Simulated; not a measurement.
# C2HCl5 (pentachloroethane): B3LYP/6-31G(d) (Cartesian functions)

Aim: the energy change on altering one bond length of C2HCl5 (pentachloroethane) at B3LYP/6-31G* (Cartesian functions), from 2 runs. 

The calculation is run with an electronic-structure code.

46 further runs of the same task are left out: 5 that didn't finish, 41 set aside as unsound or not needed. Runs told in other sessions of the task aren't counted.

### Step 1. The molecule

C2HCl5 has 8 atoms, charge 0, and is taken as a singlet. SMILES: `ClC(Cl)C(Cl)(Cl)Cl`. The coordinates come from a PBE0-D4/def2-TZVP relaxation.

Bond lengths: Cl1–C2 1.759 Å, C2–Cl3 1.759 Å, C2–C4 1.545 Å, C4–Cl5 1.756 Å, C4–Cl6 1.769 Å, C4–Cl7 1.769 Å, C2–H8 1.088 Å. Some angles: Cl1–C2–Cl3 110.5°, Cl1–C2–C4 111.6°, Cl3–C2–C4 111.6°, C2–C4–Cl5 111.7°, C2–C4–Cl6 108.2°, C2–C4–Cl7 108.2°, Cl5–C4–Cl6 110.1°, Cl5–C4–Cl7 110.1°, Cl6–C4–Cl7 108.4°, Cl1–C2–H8 107.8°.

### Step 2. The energy at B3LYP/6-31G(d) (Cartesian functions)

in.yaml reads:

```yaml
crystal:
  periodic: [false, false, false]
  atoms:
    - {symbol: Cl, position_ang: [-1.037500, -0.212730, 1.883530]}
    - {symbol: C, position_ang: [-0.774600, 0.017740, 0.159650]}
    - {symbol: Cl, position_ang: [-1.606230, -1.227670, -0.763040]}
    - {symbol: C, position_ang: [0.731020, 0.068880, -0.183500]}
    - {symbol: Cl, position_ang: [1.540250, -1.436180, 0.219720]}
    - {symbol: Cl, position_ang: [0.893430, 0.402250, -1.912850]}
    - {symbol: Cl, position_ang: [1.457720, 1.409160, 0.713020]}
    - {symbol: H, position_ang: [-1.204090, 0.978560, -0.116530]}
basis:
  gaussian: {orbitals: "6-31G*"}
hamiltonian: {xc: {name: B3LYP}}
accuracy: high
output: {orbitals: {seedname: orbitals}}
```

The run is started by

```sh
$ dft run in.yaml --threads 1 --pin off --max-ram 3480MiB --events-out events.jsonl --progress --plain --runs-dir runs
```

What it wrote:

```text
Warning: RAYON_NUM_THREADS=1 ignored (pool sized by the plan → 1); use --threads N
Functional definition: B3LYP
  name "B3LYP"
  parameter a0 = 0.2
  parameter ax = 0.72
  parameter ac = 0.81
  exchange = (1 - a0 - ax)*slater_x + ax*b88_x + a0*exact_x
  correlation = (1 - ac)*vwn_rpa_c + ac*lyp_c
2778 factors; integrals over basis functions are off by at most 6.7e-9 eV
mean field evaluation 1: about -64701.4418 eV, gradient 1.6e1 eV
mean field evaluation 2: about -64701.4119 eV, gradient 1.7e1 eV
mean field evaluation 4: about -64702.0326 eV, gradient 1.4e0 eV
mean field evaluation 8: about -64702.1380 eV, gradient 5.0e-2 eV
mean field evaluation 16: about -64702.1380 eV, gradient 5.1e-6 eV
mean field -64702.13803134 eV, -2377.7597159673 hartree, gradient 1.9e-8 eV, S^2 0.000000; 0 other end points of the search recorded, 0 dependent functions left out
reference -64702.13807404 eV, -2377.7597175367 hartree; 49, 49 occupied and 78, 78 virtual orbitals, 2778 factors
Total energy: -64702.13807404 eV, -2377.7597175367 hartree
```


### Step 3. The distorted shape, same level

run.yaml reads:

```yaml
crystal:
  periodic: [false, false, false]
  atoms:
    - {symbol: Cl, position_ang: [-1.167429, -0.479428, 3.267019]}
    - {symbol: C, position_ang: [-0.904529, -0.248958, 1.543139]}
    - {symbol: Cl, position_ang: [-1.736159, -1.494368, 0.620449]}
    - {symbol: C, position_ang: [0.601091, -0.197818, 1.199989]}
    - {symbol: Cl, position_ang: [1.410321, -1.702878, 1.603209]}
    - {symbol: Cl, position_ang: [0.893430, 0.402250, -1.912850]}
    - {symbol: Cl, position_ang: [1.327791, 1.142462, 2.096509]}
    - {symbol: H, position_ang: [-1.334019, 0.711862, 1.266959]}
basis:
  gaussian:
    orbitals: "6-31G*"
hamiltonian:
  xc: {name: B3LYP}
accuracy: high
output: {orbitals: {seedname: orbitals}}
```

The run is started by

```sh
$ dft run run.yaml --threads 1 --pin off --max-ram 3480MiB --events-out events.jsonl --progress --plain --runs-dir runs
```

What it wrote:

```text
Warning: RAYON_NUM_THREADS=1 ignored (pool sized by the plan → 1); use --threads N
[... 7 set-up lines as earlier in the session ...]
2716 factors; integrals over basis functions are off by at most 5.8e-9 eV
mean field evaluation 1: about -64694.8175 eV, gradient 2.9e1 eV
mean field evaluation 2: about -64460.4241 eV, gradient 1.7e2 eV
mean field evaluation 4: about -64697.9971 eV, gradient 1.7e1 eV
mean field evaluation 8: about -64699.1327 eV, gradient 2.8e-1 eV
mean field evaluation 16: about -64699.2145 eV, gradient 3.9e-4 eV
mean field -64699.21454466 eV, -2377.6522798136 hartree, gradient 2.3e-8 eV, S^2 0.000000; 0 other end points of the search recorded, 0 dependent functions left out
reference -64699.21459148 eV, -2377.6522815343 hartree; 49, 49 occupied and 78, 78 virtual orbitals, 2716 factors
Total energy: -64699.21459148 eV, -2377.6522815343 hartree
```


### Step 4. Results

At B3LYP/6-31G* (Cartesian functions):

```
                                                          quantity           value
                                         first shape: total energy  -2377.75972 Eh
                                          first shape: HOMO energy        -8.43 eV
                                          first shape: LUMO energy        -1.17 eV
                                        first shape: HOMO–LUMO gap         7.26 eV
                                     distorted shape: total energy  -2377.65228 Eh
                                      distorted shape: HOMO energy        -7.59 eV
                                      distorted shape: LUMO energy        -5.92 eV
                                    distorted shape: HOMO–LUMO gap         1.66 eV
energy change with the C4–Cl6 bond stretched from 1.769 to 3.184 Å        2.923 eV
```

One bond (distorted shape) is far stretched, which a spin-restricted single reference describes badly; a broken-symmetry solution may lie lower. With the C4–Cl6 bond stretched from 1.769 to 3.184 Å the energy rises by 2.92 eV (282 kJ/mol). The first shape isn't relaxed at this level, so the change isn't measured from a minimum. A restricted reference can't describe the breaking bond well at this length.

Cost: of two timed runs behind this (inputs of 8 atoms), the shorter needed 28 s of wall time and the longer 29 s, on one thread of Arm Neoverse V2. The hosts were shared with other jobs. The program was a development build.
